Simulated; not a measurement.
Runs of the program on RaF2. The structure is cubic, space group Fm-3m (No. 225). The conventional cell has a = 6.368 Å, b = 6.368 Å, c = 6.368 Å, α = 90.00°, β = 90.00°, γ = 90.00°. Around Ra (site symmetry m-3m) lie 8 F at 2.76 Å. F (site symmetry -43m) has 4 Ra at 2.76 Å as nearest neighbours.

```tsv
task	potentials or basis	spin	cell	cutoff (eV)	gap on the mesh (eV)	pressure (GPa)	relaxed volume (Å³/atom)
relaxation of cell and atoms	all-electron LAPW, relativistic spinors	SOC, no magnetisation	relaxed	-	(c)	0.0	21.10
relaxation of cell and atoms	all-electron LAPW, scalar-relativistic	off	relaxed	-	6.03	0.0	21.12
band structure	all-electron LAPW, relativistic spinors	SOC, no magnetisation	as given	199	5.74	(a)	-
band structure	all-electron LAPW, scalar-relativistic	off	as given	196	5.96	(b)	-
```

Alike in all rows: level PBEsol; k mesh 5 × 5 × 5; smearing fermi-dirac 0.05 eV; basis error allowed 0.002 eV/atom.

Problem. Estimate the missing entries.

Solution. (a) -1.1; (b) -1.0; (c) 5.77.

Caveats: an odd mesh through Γ misses points on the zone boundary, where band edges often lie (some runs); spin-orbit coupling is left out, which moves the levels of the heavy elements (some runs).

A k mesh can miss the band edges, and rows without SOC leave out spin-orbit coupling on Ra.

Runs at the PBE level aren't shown here.

Wall times with 3 atoms in the input: PBEsol band structure, 4.2 s; PBEsol cell relaxation, 5.2 s; PBEsol band structure with spin-orbit coupling, 26 s; PBEsol cell relaxation with spin-orbit coupling, 29 s. They ran on 2 threads of Intel Xeon 6975P-C (Granite Rapids). Each time covers all that its run computed. The hosts were shared with other jobs. The program was a development build.
